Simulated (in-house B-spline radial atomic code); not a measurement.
**Cd³³⁺: excited configurations**

Wanted: excitation energies of Cd³³⁺ as differences of total energies (ΔSCF).

The numbers are computed with in-house B-spline radial atomic code version 1 (Dirac-Hartree-Fock, average of configuration, Fermi nucleus, basis-set limit), except any that are marked as measured or tabulated.

## 1. What is computed

| Item | Value |
| --- | --- |
| element | cadmium (Z = 48) |
| charge | +33 |
| electrons | 15 |
| configuration | [Ne] 3s2 3p3 |
| Hamiltonian | Dirac-Coulomb |
| nucleus | Fermi, rms radius 4.609 fm |

Outer shells as boxes (Hund's rule):

[Ne] 3s2 3p3
```
[Ne] core
3s [↑↓]
3p [↑ ][↑ ][↑ ]
```

The boxes draw the filling by Hund's rule, which heavy ions in jj coupling don't follow; these runs average over all states of the configuration.

Input settings:

```ini
Z = 48
electrons = 15.0
configuration = [Ne] 3s2 3p3
hamiltonian = dirac
method = hf
spin_polarised = False
nucleus = fermi
rms_radius = 4.6087
mass_number = 114
atomic_mass = 113.903364998
speed_of_light = 137.035999084
```

The reference is known from an earlier run: -4738.839350 hartree in all. Up to eight levels, counted from the top:

| orbital | occupation | energy (eV) | <r> (bohr) |
| --- | --- | --- | --- |
| 1s1/2 | 2 | -28689.3 | 0.03038 |
| 2s1/2 | 2 | -5819.25 | 0.1291 |
| 2p1/2 | 2 | -5541.07 | 0.1096 |
| 2p3/2 | 4 | -5342.70 | 0.1145 |
| 3s1/2 | 2 | -2214.75 | 0.3191 |
| 3p1/2 | 1 | -2121.60 | 0.3049 |
| 3p3/2 | 2 | -2074.29 | 0.3123 |

## 2. [Ne] 3s2 3p2 4s1

Changes to the settings of step 1:

```diff
@@ -2,3 +2,3 @@
 electrons = 15.0
-configuration = [Ne] 3s2 3p3
+configuration = [Ne] 3s2 3p2 4s1
 hamiltonian = dirac
```

Main fields of the result record, rounded:

```text
status: converged
scf [iteration, energy, orbital gradient]:
  - [1, -4673.01979513, 6.54]
  - [2, -4704.53013759, 0.449]
  - [3, -4704.67167664, 0.208]
  - [4, -4704.70214788, 0.0962]
  - [5, -4704.71043587, 0.00713]
  - [6, -4704.71048157, 1.6e-05]
  - [7, -4704.71048157, 6.39e-08]
energy [hartree]: {"total": -4704.71048157, "kinetic": 4970.70622164, "nuclear": -10272.1498036, "coulomb": 686.622164618, "exact_exchange": -89.8890642599}
breit [hartree]: {"gaunt": 3.752461, "retardation": -0.3445119, "frequency_dependence": -0.03119976}
qed [hartree]: {"self_energy": 2.912817, "uehling": -0.3683333, "wichmann_kroll": 0.007072787}
recoil [hartree]: 0.01745807
total_with_corrections [hartree]: -4698.76471705
orbitals [hartree, bohr; first row names the columns]:
  - ["name", "occ", "eps", "<r>"]
  - ["1s1/2", 2.0, -1056.2521, 0.030376]
  - ["2s1/2", 2.0, -215.42241, 0.12893]
  - ["2p1/2", 2.0, -205.21649, 0.1095]
  - ["2p3/2", 4.0, -197.91, 0.11437]
  - ["3s1/2", 2.0, -82.172068, 0.31758]
  - ["3p1/2", 0.66667, -78.947619, 0.30316]
  - ["3p3/2", 1.3333, -77.191047, 0.31052]
  - ["4s1/2", 1.0, -42.658101, 0.6011]
sum_r [bohr^k]: {"-1": 214.0056, "1": 2.847492, "2": 0.9885213}
energy_minus_base [hartree]: 34.1288686
energy_minus_base_with_corrections [hartree]: 34.1021125
```

Wall time 0.27 s (1 thread, shared host).

energy_minus_base is the energy less that of the reference run.

## 3. [Ne] 3s2 3p2 6p1

Changes to the settings of step 2:

```diff
@@ -2,3 +2,3 @@
 electrons = 15.0
-configuration = [Ne] 3s2 3p2 4s1
+configuration = [Ne] 3s2 3p2 6p1
 hamiltonian = dirac
```

From the record:

```text
status: converged
scf [iteration, energy, orbital gradient]:
  - [1, -4647.50846307, 6.59]
  - [2, -4679.25877756, 0.407]
  - [3, -4679.35917843, 0.191]
  - [4, -4679.38135231, 0.0893]
  - [5, -4679.38758958, 0.00565]
  - [6, -4679.38761437, 1.89e-05]
  - [7, -4679.38761437, 2.68e-07]
energy [hartree]: {"total": -4679.38761437, "kinetic": 4943.613555, "nuclear": -10204.9264056, "coulomb": 671.431648899, "exact_exchange": -89.5064126225}
breit [hartree]: {"gaunt": 3.740506, "retardation": -0.3433081, "frequency_dependence": -0.0314364}
qed [hartree]: {"self_energy": 2.899012, "uehling": -0.3667077, "wichmann_kroll": 0.007041931}
recoil [hartree]: 0.01732915
total_with_corrections [hartree]: -4673.46517765
orbitals [hartree, bohr; first row names the columns]:
  - ["name", "occ", "eps", "<r>"]
  - ["1s1/2", 2.0, -1057.4631, 0.030376]
  - ["2s1/2", 2.0, -216.48861, 0.12892]
  - ["2p1/2", 2.0, -206.33042, 0.10946]
  - ["2p3/2", 4.0, -199.01874, 0.11433]
  - ["3s1/2", 2.0, -83.043533, 0.31728]
  - ["3p1/2", 0.66667, -79.876304, 0.30262]
  - ["3p3/2", 1.3333, -78.11351, 0.30993]
  - ["6p1/2", 0.33333, -17.454652, 1.4337]
  - ["6p3/2", 0.66667, -17.273475, 1.449]
sum_r [bohr^k]: {"-1": 212.6051, "1": 3.688321, "2": 2.917692}
energy_minus_base [hartree]: 59.4517358
energy_minus_base_with_corrections [hartree]: 59.4016519
```

It took 0.33 s on 1 thread, shared host.

## 4. Configuration [Ne] 3s1 3p3 4f1

Changes to the settings of step 3:

```diff
@@ -2,3 +2,3 @@
 electrons = 15.0
-configuration = [Ne] 3s2 3p2 6p1
+configuration = [Ne] 3s1 3p3 4f1
 hamiltonian = dirac
```

From the record:

```text
status: converged
scf [iteration, energy, orbital gradient]:
  - [1, -4662.74513449, 6.68]
  - [2, -4694.1835626, 0.441]
  - [3, -4694.32607624, 0.204]
  - [4, -4694.3566517, 0.0945]
  - [5, -4694.36493554, 0.00706]
  - [6, -4694.36498275, 2.11e-05]
  - [7, -4694.36498275, 1.4e-07]
energy [hartree]: {"total": -4694.36498275, "kinetic": 4955.29455238, "nuclear": -10250.3011675, "coulomb": 688.406906714, "exact_exchange": -87.7652743463}
breit [hartree]: {"gaunt": 3.751941, "retardation": -0.3486914, "frequency_dependence": -0.03268092}
qed [hartree]: {"self_energy": 2.861641, "uehling": -0.3621555, "wichmann_kroll": 0.006955668}
recoil [hartree]: 0.01723376
total_with_corrections [hartree]: -4688.47073891
orbitals [hartree, bohr; first row names the columns]:
  - ["name", "occ", "eps", "<r>"]
  - ["1s1/2", 2.0, -1056.0587, 0.030378]
  - ["2s1/2", 2.0, -215.02361, 0.12912]
  - ["2p1/2", 2.0, -204.97517, 0.10947]
  - ["2p3/2", 4.0, -197.66436, 0.11435]
  - ["3s1/2", 1.0, -82.156057, 0.31761]
  - ["3p1/2", 1.0, -78.4727, 0.30351]
  - ["3p3/2", 2.0, -76.712079, 0.31094]
  - ["4f5/2", 0.42857, -36.92879, 0.50999]
  - ["4f7/2", 0.57143, -36.874749, 0.51127]
sum_r [bohr^k]: {"-1": 213.5504, "1": 2.749057, "2": 0.8695062}
energy_minus_base [hartree]: 44.4743675
energy_minus_base_with_corrections [hartree]: 44.3960907
```

It took 0.42 s on 1 thread, shared host.

## 5. Run with [Ne] 3s1 3p3 5f1

Changes to the settings of step 4:

```diff
@@ -2,3 +2,3 @@
 electrons = 15.0
-configuration = [Ne] 3s1 3p3 4f1
+configuration = [Ne] 3s1 3p3 5f1
 hamiltonian = dirac
```

From the record:

```text
status: converged
scf [iteration, energy, orbital gradient]:
  - [1, -4649.29691375, 6.68]
  - [2, -4680.83463494, 0.442]
  - [3, -4680.97297919, 0.205]
  - [4, -4681.00278549, 0.0947]
  - [5, -4681.01090333, 0.00705]
  - [6, -4681.01094755, 2.82e-05]
  - [7, -4681.01094756, 9.54e-08]
energy [hartree]: {"total": -4681.01094756, "kinetic": 4941.94693202, "nuclear": -10212.8477766, "coulomb": 677.534257182, "exact_exchange": -87.6443601933}
breit [hartree]: {"gaunt": 3.751854, "retardation": -0.348636, "frequency_dependence": -0.03269685}
qed [hartree]: {"self_energy": 2.861794, "uehling": -0.3621703, "wichmann_kroll": 0.006955954}
recoil [hartree]: 0.01716675
total_with_corrections [hartree]: -4675.1166802
orbitals [hartree, bohr; first row names the columns]:
  - ["name", "occ", "eps", "<r>"]
  - ["1s1/2", 2.0, -1056.8425, 0.030378]
  - ["2s1/2", 2.0, -215.81403, 0.12911]
  - ["2p1/2", 2.0, -205.76485, 0.10947]
  - ["2p3/2", 4.0, -198.45418, 0.11435]
  - ["3s1/2", 1.0, -82.871765, 0.31716]
  - ["3p1/2", 1.0, -79.193808, 0.30302]
  - ["3p3/2", 2.0, -77.427215, 0.3104]
  - ["5f5/2", 0.42857, -23.558037, 0.9039]
  - ["5f7/2", 0.57143, -23.529311, 0.9054]
sum_r [bohr^k]: {"-1": 212.7701, "1": 3.141058, "2": 1.507006}
energy_minus_base [hartree]: 57.8284027
energy_minus_base_with_corrections [hartree]: 57.7501494
```

Wall time 0.45 s (1 thread, shared host).

## 6. Configuration [He] 2s2 2p5 3s2 3p3 5s1

Changes to the settings of step 5:

```diff
@@ -2,3 +2,3 @@
 electrons = 15.0
-configuration = [Ne] 3s1 3p3 5f1
+configuration = [He] 2s2 2p5 3s2 3p3 5s1
 hamiltonian = dirac
```

From the record:

```text
status: converged
scf [iteration, energy, orbital gradient]:
  - [1, -4534.97304986, 6.39]
  - [2, -4566.64224352, 0.314]
  - [3, -4566.73348102, 0.147]
  - [4, -4566.75368971, 0.0692]
  - [5, -4566.75942887, 0.00421]
  - [6, -4566.75944835, 2.22e-05]
  - [7, -4566.75944835, 7.98e-08]
energy [hartree]: {"total": -4566.75944835, "kinetic": 4828.07594884, "nuclear": -9943.0623473, "coulomb": 629.050565466, "exact_exchange": -80.8236153552}
breit [hartree]: {"gaunt": 3.514913, "retardation": -0.3167541, "frequency_dependence": -0.02771478}
qed [hartree]: {"self_energy": 2.907513, "uehling": -0.3681919, "wichmann_kroll": 0.007069315}
recoil [hartree]: 0.01725796
total_with_corrections [hartree]: -4561.0253551
orbitals [hartree, bohr; first row names the columns]:
  - ["name", "occ", "eps", "<r>"]
  - ["1s1/2", 2.0, -1062.6935, 0.030357]
  - ["2s1/2", 2.0, -218.85733, 0.12826]
  - ["2p1/2", 1.6667, -209.70217, 0.10847]
  - ["2p3/2", 3.3333, -202.29162, 0.11327]
  - ["3s1/2", 2.0, -83.725414, 0.3146]
  - ["3p1/2", 1.0, -80.448733, 0.30005]
  - ["3p3/2", 2.0, -78.641584, 0.30736]
  - ["5s1/2", 1.0, -26.439017, 0.96711]
sum_r [bohr^k]: {"-1": 207.1496, "1": 3.386634, "2": 1.709886}
energy_minus_base [hartree]: 172.079902
energy_minus_base_with_corrections [hartree]: 171.841474
```

It took 0.32 s on 1 thread, shared host.

## 7. Energies above the reference

| net move | configuration | energy above the reference (eV) | with Breit, QED, recoil (eV) | largest <r> (bohr) |
| --- | --- | --- | --- | --- |
| 3p → 4s | [Ne] 3s2 3p2 4s1 | 928.69 | 927.97 | 0.601 |
| 3s → 4f | [Ne] 3s1 3p3 4f1 | 1210.21 | 1208.08 | 0.511 |
| 3s → 5f | [Ne] 3s1 3p3 5f1 | 1573.59 | 1571.46 | 0.905 |
| 3p → 6p | [Ne] 3s2 3p2 6p1 | 1617.76 | 1616.40 | 1.45 |
| 2p → 5s | [He] 2s2 2p5 3s2 3p3 5s1 | 4682.53 | 4676.04 | 0.967 |

Quantum defects of the promoted electron, δ = n − ζ/√(−2ε) with ζ = 34 and ε its orbital energy in hartree:

| promotion | δ |
| --- | --- |
| 3p → 4s | 0.319 |
| 3s → 4f | 0.042 |
| 3s → 5f | 0.045 |
| 3p → 6p | 0.225 |
| 2p → 5s | 0.324 |

**Reading.** At the bottom stands 3p → 4s (928.69 eV), at the top 2p → 5s (4682.53 eV). 1 of them lies more than 2 % above the ionisation threshold that Koopmans' theorem gives (2074.29 eV), where such states can decay by emitting an electron. Two partly filled shells share a symmetry and can mix in the average, which may lower the energy, for: 3p → 6p; 2p → 5s. These are averages over configurations, without correlation, not spectroscopic levels.
